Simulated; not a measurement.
# Ca3GeN: from a guess to a relaxed structure

Aim: relax a trial structure of Ca3GeN and see where it ends.

Method: DFT PBE, scalar-relativistic, plane waves, PAW.

### 1 The structure to begin with

Symmetry: P6mm, No. 183, hexagonal system. Conventional cell: a = 5.453 Å, b = 5.453 Å, c = 3.785 Å, α = 90.00°, β = 90.00°, γ = 120.00°. Ca (site symmetry 2mm) has 4 Ca at 2.73 Å and 2 N at 2.87 Å and 2 Ge at 3.07 Å as nearest neighbours. Around Ge (site symmetry 6mm) lie 1 N at 1.47 Å. Around N (site symmetry 6mm) lie 1 Ge at 1.47 Å.

As a file:

```cif
data_structure
_symmetry_space_group_name_H-M 'P6mm'
_symmetry_Int_Tables_number 183
_cell_length_a 5.4526
_cell_length_b 5.4526
_cell_length_c 3.7847
_cell_angle_alpha 90.000
_cell_angle_beta 90.000
_cell_angle_gamma 120.000
_cell_volume 97.45
loop_
_atom_site_label
_atom_site_type_symbol
_atom_site_symmetry_multiplicity
_atom_site_Wyckoff_symbol
_atom_site_fract_x
_atom_site_fract_y
_atom_site_fract_z
_atom_site_occupancy
Ca1 Ca 3 c 0.50000 0.00000 0.11830 1
Ge1 Ge 1 a 0.00000 0.00000 0.49354 1
N1 N 1 a 0.00000 0.00000 0.88312 1
```

A structure generator made this guess: random cell by space group and Wyckoff sites (P6mm, No. 183). Lengths come from tabulated atomic sizes and are only a guess.

### 2 The guess as it stands, on a coarse mesh

input.yaml reads:

```yaml
crystal:
  lattice:
    - [5.45260743, 0.0, 0.0]
    - [-2.72630372, 4.72209656, 0.0]
    - [0.0, 0.0, 3.78474021]
  atoms:
    - { symbol: Ca, position: [0.5, 0.0, 0.11829698] }
    - { symbol: Ca, position: [0.0, 0.5, 0.11829698] }
    - { symbol: Ca, position: [0.5, 0.5, 0.11829698] }
    - { symbol: Ge, position: [0.0, 0.0, 0.49353851] }
    - { symbol: "N", position: [0.0, 0.0, 0.88312343] }
basis:
  ecutwfc: 420
kpoints:
  mp_grid: { grid: [6, 6, 4] }
hamiltonian:
  xc: pbe
scf:
  occupations: { method: gaussian, width: 0.1 }
  lower_state_search: "off"
output:
  forces: true
  stress: true
  eigenvalues: true
```

Run with:

```console
> dft run input.yaml --threads 1 --pin off --max-ram 2560MiB --backend cpu --events-out ev --progress --plain --runs-dir out
```

The log of the run, cut to the lines that bear on the results:

```text
Warning: RAYON_NUM_THREADS=1 ignored (pool sized by the plan → 1); use --threads N
[...]
Pseudopotentials: kind: paw
Pseudopotential: Ca, paw, valence charge 10, recommended cutoff 420 eV (normal), Ca.paw
Pseudopotential: Ge, paw, valence charge 14, recommended cutoff 420 eV (normal), Ge.paw
Pseudopotential: N, paw, valence charge 5, recommended cutoff 420 eV (normal), N.paw
Functional definition: PBE
[...]
Crystal: 5 atoms, lattice volume = 97.449 Å³
Basis set: ecut = 420 eV, 1867 PW (Γ), exchange–correlation on 80×80×54 points (8 copies of the dense FFT grid, shifted against one another)
Bands: 30, of which v1, the nominal top of the filled ones, is band 25 counted from 1 (24 counted from 0)
Symmetry: 12 space group operations
Space group: P6mm (ITA 183), of the structure as read, at distance tolerance 4.6e-5 Å
k-points: 21 of 144 (time reversal used)
[...]
SCF iter   1: F=—  HF=-10122.805397 eV  |F-HF|=—  |Δ(HF+E_count)|=         —  Δρ=1.32e-2  dr2=2.13e-1  ethr=1.77e-3  ⟨swp⟩=8.0  Hψ=3043  notcnv=0
[...]
SCF iter   8: F=-10122.763524 eV  HF=-10122.763524 eV  |F-HF|=1.45e-8  |Δ(HF+E_count)|=   2.13e-7  Δρ=7.33e-6  dr2=7.68e-8  ethr=2.04e-10  ⟨swp⟩=6.7  Hψ=2743  notcnv=0
[...]
SCF converged after 8 iterations
Free energy (F): -10122.763524 eV
[...]
E sigma→0 (E₀):  -10122.754384 eV
Entropy (-TS):   -0.018280 eV (-3.656 meV/atom)
Fermi energy:    10.049936 eV
[...]
--- Forces (eV/Å), atoms counted from 1 ---
  atom   1  Ca    -0.00000000     0.00000000    -0.89642018
  atom   2  Ca    -0.00000000     0.00000000    -0.89642018
  atom   3  Ca    -0.00000000     0.00000000    -0.89642018
  atom   4  Ge    -0.00000000     0.00000000   -17.00443078
  atom   5  N      0.00000000    -0.00000000    19.69402023
[...]
--- Stress (GPa, compression-positive) ---
       16.758475       0.000000       0.000000
        0.000000      16.758475      -0.000000
        0.000000      -0.000000      49.731200
  P = ⅓ Tr σ = 27.7494 GPa (277.494 kbar)
--- Band table (eV; the first three rows and the last of 21) ---
[...]
```

It took 2.5 s on 1 thread of AMD EPYC 9R45 (Zen 5), shared host; peak memory 0.36 GiB.

The probe gives pressure 27.7 GPa, largest force 19.69 eV/Å, gap on this mesh none (metal). A cheap, loose relaxation comes first.

### 3 Rough relaxation on the coarse mesh

Changes to input.yaml since step 2:

```diff
@@ -24 +24,6 @@
   eigenvalues: true
+relax:
+  adjacent_minimum: "off"
+  f_tol: 0.04
+  max_steps: 70
+  cell: { stress_tol: 0.4 }
```

Run with:

```console
> dft run input.yaml --threads 1 --pin off --max-ram 2560MiB --backend cpu --events-out ev --progress --plain --runs-dir out
```

The log of the run:

```text
Warning: RAYON_NUM_THREADS=1 ignored (pool sized by the plan → 1); use --threads N
Engine: dft, x86_64-unknown-linux-gnu
[... 5 set-up lines as earlier in the session ...]
  parameter kappa = 0.804
  parameter beta = 0.06672455060314922
  exchange = pbe_x(kappa = kappa, mu = beta*pi^2/3)
  correlation = pbe_c(beta = beta)
Crystal: 5 atoms, lattice volume = 97.449 Å³
Basis set: ecut = 420 eV, 1867 PW (Γ), exchange–correlation on 80×80×54 points (8 copies of the dense FFT grid, shifted against one another)
Bands: 30, of which v1, the nominal top of the filled ones, is band 25 counted from 1 (24 counted from 0)
[... 2 set-up lines as earlier in the session ...]
k-points: 21 of 144 (time reversal used)
Non-local potential: Ca, projectors of the file, l = 0: 3, l = 1: 2, l = 2: 2
Non-local potential: Ge, projectors of the file, l = 0: 2, l = 1: 2, l = 2: 3, l = 3: 1
Non-local potential: N, projectors of the file, l = 0: 2, l = 1: 2, l = 2: 1
PAW form: soft (Blöchl's): semilocal exchange-correlation on the pseudo side does not see the compensation charge
PAW one-centre angular grid: Ca, 110 points (default); XC on 64 Gauss nodes
PAW one-centre angular grid: Ge, 590 points (default); XC on 64 Gauss nodes
PAW one-centre angular grid: N, 110 points (default); XC on 64 Gauss nodes
Initial density: superposition of atomic densities (neutral atoms: chi_scale 0, normalization atom), corrected by the library's trained network
Initial wavefunctions: pseudopotential atomic-orbital guess
Functional: x = pbe(κ = 0.804, μ = 0.2195149727645171), c = pbe(β = 0.06672455060314922)
SCF iter   1: F=—  HF=-10122.805395 eV  |F-HF|=—  |Δ(HF+E_count)|=         —  Δρ=1.32e-2  dr2=2.13e-1  ethr=1.77e-3  ⟨swp⟩=8.0  Hψ=3043  notcnv=0
preconditioner: auto → Kerker (q_TF=auto, 2.433 Å⁻¹)  [metal: Δε(μ)=0.051 eV  Ē_g=4.814 eV  σ=0.100 eV  W_gap=0.28  n_scr=26 (ndim 8)  ℏωp=13.6 eV  f_vac=0.000  D(μ)=3.96/eV (n_scr^D=32)]
SCF iter   2: F=—  HF=-10122.770646 eV  |F-HF|=—  |Δ(HF+E_count)|=   3.47e-2  Δρ=6.25e-3  dr2=4.02e-2  ethr=4.34e-4  ⟨swp⟩=2.0  Hψ=1046  notcnv=0  defer=6
SCF iter   3: F=—  HF=-10122.765793 eV  |F-HF|=—  |Δ(HF+E_count)|=   4.85e-3  Δρ=3.15e-3  dr2=1.20e-2  ethr=8.20e-5  ⟨swp⟩=2.0  Hψ=670  notcnv=0  defer=6
SCF iter   4: F=—  HF=-10122.763879 eV  |F-HF|=—  |Δ(HF+E_count)|=   1.91e-3  Δρ=1.22e-3  dr2=1.96e-3  ethr=2.46e-5  ⟨swp⟩=1.4  Hψ=634  notcnv=0  defer=6
SCF iter   5: F=—  HF=-10122.763568 eV  |F-HF|=—  |Δ(HF+E_count)|=   3.11e-4  Δρ=2.43e-4  dr2=9.06e-5  ethr=4.01e-6  ⟨swp⟩=2.2  Hψ=794  notcnv=0  defer=6
SCF iter   6: F=—  HF=-10122.763525 eV  |F-HF|=—  |Δ(HF+E_count)|=   4.23e-5  Δρ=5.56e-5  dr2=3.74e-6  ethr=1.85e-7  ⟨swp⟩=2.8  Hψ=1091  notcnv=0  defer=8
SCF iter   7: F=—  HF=-10122.763524 eV  |F-HF|=—  |Δ(HF+E_count)|=   1.64e-6  Δρ=2.03e-5  dr2=4.68e-7  ethr=7.64e-9  ⟨swp⟩=2.0  Hψ=1072  notcnv=0  defer=8
SCF iter   8: F=-10122.763524 eV  HF=-10122.763524 eV  |F-HF|=1.45e-8  |Δ(HF+E_count)|=   2.13e-7  Δρ=7.33e-6  dr2=7.68e-8  ethr=2.04e-10  ⟨swp⟩=6.7  Hψ=2744  notcnv=0
SCF 1 converged in 8 iterations: F = -10122.763524 eV  dr2 = 7.68e-8
relax step   1: F+E_penalty+E_count = -10122.76352351 eV  Δ(F+E_penalty+E_count) = +0.000e0 eV  max|allowed force component| = 1.969e1 eV/Å  Δτ_max = 0.0000 Å  P = +27.749 GPa  Ω = 97.449 Å³  (8 SCF iters, dr2 threshold 1.00e-7 eV, accepted)
Crystal: 5 atoms, lattice volume = 107.684 Å³
Basis set: ecut = 420 eV, 2125 PW (Γ), exchange–correlation on 80×80×54 points (8 copies of the dense FFT grid, shifted against one another)
Initial density: handed on by an earlier stage of this run
Initial wavefunctions: those handed on with the density
iter 1 solved again at ethr=8.74e-4 eV; its pass at ethr=3.10e-3 eV (dr2=4.28e-1 eV) is discarded
SCF iter   1: F=—  HF=-10125.758323 eV  |F-HF|=—  |Δ(HF+E_count)|=         —  Δρ=1.94e-2  dr2=4.26e-1  ethr=8.74e-4  ⟨swp⟩=1.0  Hψ=3581  notcnv=0
preconditioner: auto → Kerker (q_TF=auto, 2.393 Å⁻¹)  [metal: Δε(μ)=0.016 eV  Ē_g=4.674 eV  σ=0.100 eV  W_gap=0.09  n_scr=26 (ndim 8)  ℏωp=12.9 eV  f_vac=0.000  D(μ)=5.62/eV (n_scr^D=56)]
SCF iter   2: F=—  HF=-10125.682832 eV  |F-HF|=—  |Δ(HF+E_count)|=   7.55e-2  Δρ=1.05e-2  dr2=1.42e-1  ethr=8.70e-4  ⟨swp⟩=2.0  Hψ=773  notcnv=0
SCF iter   3: F=—  HF=-10125.649932 eV  |F-HF|=—  |Δ(HF+E_count)|=   3.29e-2  Δρ=1.98e-3  dr2=8.86e-3  ethr=2.90e-4  ⟨swp⟩=2.5  Hψ=1010  notcnv=0
SCF iter   4: F=—  HF=-10125.648400 eV  |F-HF|=—  |Δ(HF+E_count)|=   1.53e-3  Δρ=8.50e-4  dr2=1.46e-3  ethr=1.81e-5  ⟨swp⟩=2.0  Hψ=1082  notcnv=0
SCF iter   5: F=—  HF=-10125.648146 eV  |F-HF|=—  |Δ(HF+E_count)|=   2.54e-4  Δρ=3.78e-4  dr2=1.77e-4  ethr=2.98e-6  ⟨swp⟩=2.0  Hψ=1083  notcnv=0
SCF iter   6: F=—  HF=-10125.648042 eV  |F-HF|=—  |Δ(HF+E_count)|=   1.04e-4  Δρ=1.49e-4  dr2=1.97e-5  ethr=3.61e-7  ⟨swp⟩=2.0  Hψ=1084  notcnv=0
SCF iter   7: F=—  HF=-10125.648049 eV  |F-HF|=—  |Δ(HF+E_count)|=   6.86e-6  Δρ=4.05e-5  dr2=1.87e-6  ethr=4.02e-8  ⟨swp⟩=2.0  Hψ=1084  notcnv=0
SCF iter   8: F=-10125.648050 eV  HF=-10125.648050 eV  |F-HF|=3.78e-10  |Δ(HF+E_count)|=   1.00e-6  Δρ=8.51e-6  dr2=1.05e-7  ethr=1.02e-9  ⟨swp⟩=6.1  Hψ=2715  notcnv=0
SCF 2 converged in 8 iterations: F = -10125.648050 eV  dr2 = 1.05e-7
relax step   2: F+E_penalty+E_count = -10125.64805013 eV  Δ(F+E_penalty+E_count) = -2.885e0 eV  max|allowed force component| = 8.728e0 eV/Å  Δτ_max = 0.1936 Å  P = +12.208 GPa  Ω = 107.684 Å³  energy of the carried Pulay correction = -6.062e-3 eV  (8 SCF iters, dr2 threshold 5.00e-7 eV, accepted)
Crystal: 5 atoms, lattice volume = 117.712 Å³
Basis set: ecut = 420 eV, 2293 PW (Γ), exchange–correlation on 80×80×54 points (8 copies of the dense FFT grid, shifted against one another)
iter 1 solved again at ethr=6.51e-4 eV; its pass at ethr=3.10e-3 eV (dr2=3.19e-1 eV) is discarded
SCF iter   1: F=—  HF=-10126.986437 eV  |F-HF|=—  |Δ(HF+E_count)|=         —  Δρ=1.31e-2  dr2=3.17e-1  ethr=6.51e-4  ⟨swp⟩=1.0  Hψ=4030  notcnv=0
preconditioner: auto → Kerker (q_TF=auto, 2.358 Å⁻¹)  [metal: Δε(μ)=0.049 eV  Ē_g=4.592 eV  σ=0.100 eV  W_gap=0.27  n_scr=26 (ndim 8)  ℏωp=12.3 eV  f_vac=0.000  D(μ)=5.63/eV (n_scr^D=56)]
SCF iter   2: F=—  HF=-10126.935349 eV  |F-HF|=—  |Δ(HF+E_count)|=   5.11e-2  Δρ=7.14e-3  dr2=8.92e-2  ethr=6.47e-4  ⟨swp⟩=2.0  Hψ=748  notcnv=0
SCF iter   3: F=—  HF=-10126.914516 eV  |F-HF|=—  |Δ(HF+E_count)|=   2.08e-2  Δρ=1.91e-3  dr2=9.42e-3  ethr=1.82e-4  ⟨swp⟩=3.0  Hψ=1103  notcnv=0
SCF iter   4: F=—  HF=-10126.912630 eV  |F-HF|=—  |Δ(HF+E_count)|=   1.89e-3  Δρ=1.31e-3  dr2=3.77e-3  ethr=1.92e-5  ⟨swp⟩=2.0  Hψ=1086  notcnv=0
SCF iter   5: F=—  HF=-10126.911748 eV  |F-HF|=—  |Δ(HF+E_count)|=   8.82e-4  Δρ=5.97e-4  dr2=5.47e-4  ethr=7.69e-6  ⟨swp⟩=2.0  Hψ=1075  notcnv=0
SCF iter   6: F=—  HF=-10126.911738 eV  |F-HF|=—  |Δ(HF+E_count)|=   9.45e-6  Δρ=2.80e-4  dr2=1.13e-4  ethr=1.12e-6  ⟨swp⟩=2.1  Hψ=918  notcnv=0
SCF iter   7: F=—  HF=-10126.911708 eV  |F-HF|=—  |Δ(HF+E_count)|=   3.06e-5  Δρ=8.46e-5  dr2=9.03e-6  ethr=2.30e-7  ⟨swp⟩=2.0  Hψ=1058  notcnv=0
SCF iter   8: F=—  HF=-10126.911712 eV  |F-HF|=—  |Δ(HF+E_count)|=   4.01e-6  Δρ=2.08e-5  dr2=5.74e-7  ethr=1.84e-8  ⟨swp⟩=2.0  Hψ=779  notcnv=0
SCF iter   9: F=-10126.911712 eV  HF=-10126.911712 eV  |F-HF|=1.93e-9  |Δ(HF+E_count)|=   2.44e-7  Δρ=4.08e-6  dr2=2.37e-8  ethr=1.02e-9  ⟨swp⟩=6.1  Hψ=2622  notcnv=0
SCF 3 converged in 9 iterations: F = -10126.911712 eV  dr2 = 2.37e-8
relax step   3: F+E_penalty+E_count = -10126.91171186 eV  Δ(F+E_penalty+E_count) = -1.264e0 eV  max|allowed force component| = 4.036e0 eV/Å  Δτ_max = 0.1898 Å  P = +4.976 GPa  Ω = 117.712 Å³  energy of the carried Pulay correction = -1.145e-2 eV  (9 SCF iters, dr2 threshold 5.00e-7 eV, accepted)
[... 13 lines left out ...]
relax step   4: F+E_penalty+E_count = -10127.39338346 eV  Δ(F+E_penalty+E_count) = -4.817e-1 eV  max|allowed force component| = 1.503e0 eV/Å  Δτ_max = 0.1396 Å  P = +1.346 GPa  Ω = 127.173 Å³  energy of the carried Pulay correction = -1.609e-2 eV  (8 SCF iters, dr2 threshold 5.00e-7 eV, accepted)
[... 13 lines left out ...]
relax step   5: F+E_penalty+E_count = -10127.46285683 eV  Δ(F+E_penalty+E_count) = -6.947e-2 eV  max|allowed force component| = 2.211e-2 eV/Å  Δτ_max = 0.0904 Å  P = -0.702 GPa  Ω = 133.834 Å³  energy of the carried Pulay correction = -1.914e-2 eV  (8 SCF iters, dr2 threshold 5.00e-7 eV, accepted)
[... 12 lines left out ...]
relax step   6: F+E_penalty+E_count = -10127.47011826 eV  Δ(F+E_penalty+E_count) = -7.261e-3 eV  max|allowed force component| = 1.334e-3 eV/Å  Δτ_max = 0.0057 Å  P = -0.024 GPa  Ω = 131.100 Å³  energy of the carried Pulay correction = -1.791e-2 eV  (7 SCF iters, dr2 threshold 5.00e-7 eV, accepted)
[... 13 lines left out ...]
relax step   7: F+E_penalty+E_count = -10127.58343553 eV  Δ(F+E_penalty+E_count) = -1.133e-1 eV  max|allowed force component| = 1.320e-3 eV/Å  Δτ_max = 0.0000 Å  P = +1.027 GPa  Ω = 131.100 Å³  stress off target by 1.38e0 GPa  SCF on the basis re-selected at this cell (its energy is not comparable with the rows above)  (8 SCF iters)
[... 13 lines left out ...]
relax step   8: F+E_penalty+E_count = -10127.61148281 eV  Δ(F+E_penalty+E_count) = -2.805e-2 eV  max|allowed force component| = 2.148e-3 eV/Å  Δτ_max = 0.0006 Å  P = +0.427 GPa  Ω = 135.903 Å³  energy of the carried Pulay correction = -2.655e-3 eV  (7 SCF iters, dr2 threshold 5.00e-7 eV, accepted)
[... 12 lines left out ...]
relax step   9: F+E_penalty+E_count = -10127.61605624 eV  Δ(F+E_penalty+E_count) = -4.573e-3 eV  max|allowed force component| = 1.257e-3 eV/Å  Δτ_max = 0.0002 Å  P = +0.018 GPa  Ω = 139.428 Å³  energy of the carried Pulay correction = -5.086e-3 eV  (7 SCF iters, dr2 threshold 5.00e-7 eV, accepted)
iter 1 solved again at ethr=2.58e-6 eV; its pass at ethr=3.10e-3 eV (dr2=1.26e-3 eV) is discarded
SCF iter   1: F=—  HF=-10127.613918 eV  |F-HF|=—  |Δ(HF+E_count)|=         —  Δρ=7.44e-4  dr2=3.47e-5  ethr=2.58e-6  ⟨swp⟩=3.0  Hψ=4540  notcnv=0
preconditioner: auto → Kerker (q_TF=auto, 2.292 Å⁻¹)  [metal: Δε(μ)=0.023 eV  Ē_g=4.356 eV  σ=0.100 eV  W_gap=0.13  n_scr=32 (ndim 8)  ℏωp=11.3 eV  f_vac=0.000  D(μ)=5.63/eV (n_scr^D=44)]
SCF iter   2: F=—  HF=-10127.619787 eV  |F-HF|=—  |Δ(HF+E_count)|=   5.87e-3  Δρ=3.78e-4  dr2=1.14e-5  ethr=7.07e-8  ⟨swp⟩=2.0  Hψ=798  notcnv=0
SCF iter   3: F=—  HF=-10127.621303 eV  |F-HF|=—  |Δ(HF+E_count)|=   1.52e-3  Δρ=1.72e-4  dr2=2.06e-6  ethr=2.32e-8  ⟨swp⟩=2.0  Hψ=785  notcnv=0
SCF iter   4: F=—  HF=-10127.621685 eV  |F-HF|=—  |Δ(HF+E_count)|=   3.82e-4  Δρ=1.08e-5  dr2=6.55e-8  ethr=4.20e-9  ⟨swp⟩=2.0  Hψ=793  notcnv=0
SCF iter   5: F=—  HF=-10127.621686 eV  |F-HF|=—  |Δ(HF+E_count)|=   1.02e-6  Δρ=2.31e-6  dr2=1.49e-8  ethr=1.34e-10  ⟨swp⟩=2.5  Hψ=984  notcnv=0
SCF iter   6: F=—  HF=-10127.621686 eV  |F-HF|=—  |Δ(HF+E_count)|=  2.84e-10  Δρ=1.12e-6  dr2=3.48e-9  ethr=3.05e-11  ⟨swp⟩=2.0  Hψ=890  notcnv=0
SCF iter   7: F=-10127.621686 eV  HF=-10127.621686 eV  |F-HF|=1.75e-10  |Δ(HF+E_count)|=  5.31e-10  Δρ=4.88e-7  dr2=5.41e-10  ethr=6.53e-12  ⟨swp⟩=4.6  Hψ=2013  notcnv=0
SCF 10 converged in 7 iterations: F = -10127.621686 eV  dr2 = 5.41e-10
relax step  10: F+E_penalty+E_count = -10127.62168623 eV  Δ(F+E_penalty+E_count) = -5.630e-3 eV  max|allowed force component| = 1.256e-3 eV/Å  Δτ_max = 0.0000 Å  P = +0.022 GPa  Ω = 139.428 Å³  stress off target by 5.43e-2 GPa  SCF on the basis re-selected at this cell (its energy is not comparable with the rows above)  (7 SCF iters)
basis re-selected at this cell: Δ(F+E_penalty+E_count) = -5.630e-3 eV, ΔP = +0.004 GPa vs the last step (what re-selecting the basis moved, of the pressure what is left beyond the Pulay correction that the steps carried, after the strain that the cell walked since its last selection, with what the two solves' SCF thresholds leave and, on support functions, any second-order correction that the steps lacked; it is no measure of the basis error at this ecutwfc). This SCF's stress stands 5.43e-2 GPa from its target on what of the cell is left free (relax.cell.stress_tol is 4.00e-1 GPa) and its largest allowed force component is 1.26e-3 eV/Å (relax.f_tol is 4.00e-2 eV/Å): within both
SCF converged after 7 iterations
Free energy (F): -10127.621686 eV
Harris-Foulkes:  -10127.621686 eV  (|F-HF|=1.75e-10)
Internal energy: -10127.593574 eV  (E = F + TS)
E sigma→0 (E₀):  -10127.607630 eV
Entropy (-TS):   -0.028113 eV (-5.623 meV/atom)
Fermi energy:    6.637031 eV
--- Per-component energies (eV) ---
  E_band       = -660.554872
  E_kinetic    = 1067.815167
  E_local      = -5523.425129  (includes V_loc(G=0)·N_el)
  E_nonlocal   = 656.472586
  E_hartree    = 2155.766818
  E_xc         = -543.753919
  E_vxc        = -649.665230  (∫ρ·V_xc dr)
  E_paw        = -4720.686641  (= ΣΔE_a)
  E_vpaw       = -523.287061  (= ΣTr[D̂ρ^β])
  E_aug_tail   = 0.000396  (compensation charges beyond the density's cutoff)
  E_ewald      = -3219.782851
  E_smearing   = -0.028113  (= −TS)
  E_closure    = 0.000000  (closes the sum)
  Σ components = -10127.621686   (vs F -10127.621686, Δ=0.00e0)
--- Forces (eV/Å), atoms counted from 1 ---
  atom   1  Ca     0.00000000    -0.00000000    -0.00030083
  atom   2  Ca    -0.00000000     0.00000000    -0.00030083
  atom   3  Ca    -0.00000000     0.00000000    -0.00030083
  atom   4  Ge     0.00000000    -0.00000000     0.00125648
  atom   5  N     -0.00000000     0.00000000    -0.00035402
  max |Σ_I F_I| component: 3.95e-8 eV/Å
--- Stress (GPa, compression-positive) ---
        0.054286      -0.000000       0.000000
       -0.000000       0.054286       0.000000
        0.000000       0.000000      -0.041972
  P = ⅓ Tr σ = 0.0222 GPa (0.222 kbar)
--- Band table (eV; the first three rows and the last of 21) ---
  k-point 0: bands = ["-35.3996", "-35.3302", "-35.3302", "-18.2996", "-18.2230", "-18.2230", "-18.1560", "-18.1560", "-16.7287", "-16.5583", "-16.5583", "-16.2961", "-16.2884", "-16.2293", "-16.2293", "-16.1699", "-16.1699", "-8.5546", "0.7099", "1.7890", "2.4106", "2.4106", "4.1440", "6.4182", "6.4182", "7.3096", "7.3824", "8.1863", "8.2718", "8.2718"]
  k-point 1: bands = ["-35.3964", "-35.3273", "-35.3273", "-18.2726", "-18.2229", "-18.2229", "-18.1602", "-18.1602", "-16.7217", "-16.5522", "-16.5522", "-16.3456", "-16.2851", "-16.2715", "-16.2715", "-16.1670", "-16.1670", "-8.3417", "-1.8512", "2.8882", "2.8882", "3.8668", "5.8697", "6.6319", "6.6751", "6.6751", "6.9568", "6.9568", "7.5835", "8.2686"]
  k-point 2: bands = ["-35.3932", "-35.3245", "-35.3245", "-18.2454", "-18.2228", "-18.2228", "-18.1643", "-18.1643", "-16.7147", "-16.5462", "-16.5462", "-16.3946", "-16.3133", "-16.3133", "-16.2818", "-16.1640", "-16.1640", "-8.0738", "-3.1538", "3.7768", "3.7768", "5.1847", "5.1847", "5.2900", "6.1401", "6.1806", "7.5010", "7.5010", "7.9637", "9.4741"]
  k-point 20: bands = ["-35.3590", "-35.3590", "-35.3245", "-18.2454", "-18.2227", "-18.2227", "-18.1640", "-18.1640", "-16.5106", "-16.5106", "-16.4932", "-16.3540", "-16.3540", "-16.3491", "-16.3491", "-16.3137", "-16.2241", "-8.0496", "-3.1658", "3.4529", "3.4529", "5.0996", "5.0996", "6.9066", "7.0135", "7.0135", "7.0283", "7.0283", "8.2482", "9.0717"]
--- Relaxed structure (8 steps of the walk, 8 accepted, 2 SCFs on fresh bases) ---
  F+E_penalty+E_count = -10127.62168623 eV   max|allowed force component| = 1.256e-3 eV/Å   (the final SCF, on the basis selected at the relaxed cell)
  cell:  # Å, volume = 139.4280 Å³
    - [6.490801755458195, 3.4363985927519108e-9, 4.483328822977707e-17]
    - [-3.245400880705106, 5.621199209437227, -4.21286434802809e-17]
    - [3.111948747024382e-17, -1.5799083237947672e-17, 3.8214005155998243]
  atoms:
    - { symbol: Ca, position: [0.5000000000000001, 1.066493615762193e-18, 0.0463855307736134] }
    - { symbol: Ca, position: [5.535394669879334e-17, 0.5000000000000001, 0.0463855307736134] }
    - { symbol: Ca, position: [0.5, 0.5000000000000001, 0.04638553077361341] }
    - { symbol: Ge, position: [9.62064439054477e-19, -7.808642589529002e-19, 0.5461905683724722] }
    - { symbol: N, position: [2.9798582625515872e-18, -2.4186163831799867e-18, 1.0462057193066883] }
```

Wall time 32 s (1 thread of AMD EPYC 9R45 (Zen 5), shared host); peak memory 0.43 GiB.

The steps of the relaxation:

```
step  energy from step 1 (eV/cell)  largest force component (eV/Å)  pressure (GPa)  volume (Å³)
   1                        0.0000                         19.6940           27.75        97.45
   2                       -2.8845                          8.7284           12.21       107.68
   3                       -4.1482                          4.0358            4.98       117.71
   4                       -4.6299                          1.5034            1.35       127.17
   5                       -4.6993                          0.0221           -0.70       133.83
   6                       -4.7066                          0.0013           -0.02       131.10
   7                       -4.8199                          0.0013            1.03       131.10
   8                       -4.8480                          0.0021            0.43       135.90
   9                       -4.8525                          0.0013            0.02       139.43
  10                       -4.8582                          0.0013            0.02       139.43
```

Step 1 is the start. Steps 7, 10 each repeat the geometry before them on a plane-wave basis chosen anew, so the energy can jump there without any move.

|  | before | after | change |
| --- | --- | --- | --- |
| a (Å) | 5.453 | 6.491 | +19.0 % |
| b (Å) | 5.453 | 6.491 | +19.0 % |
| c (Å) | 3.785 | 3.821 | +1.0 % |
| volume (Å³/atom) | 19.49 | 27.89 | +43.1 % |
| shortest distance (Å) | 1.474 | 1.911 | +29.6 % |
| space group (0.01 Å) | P6mm | P6/mmm | changed |

The run keeps the 12 symmetry operations of the start, so it could not have lowered the symmetry.

(Continued in part 2 of 2.)
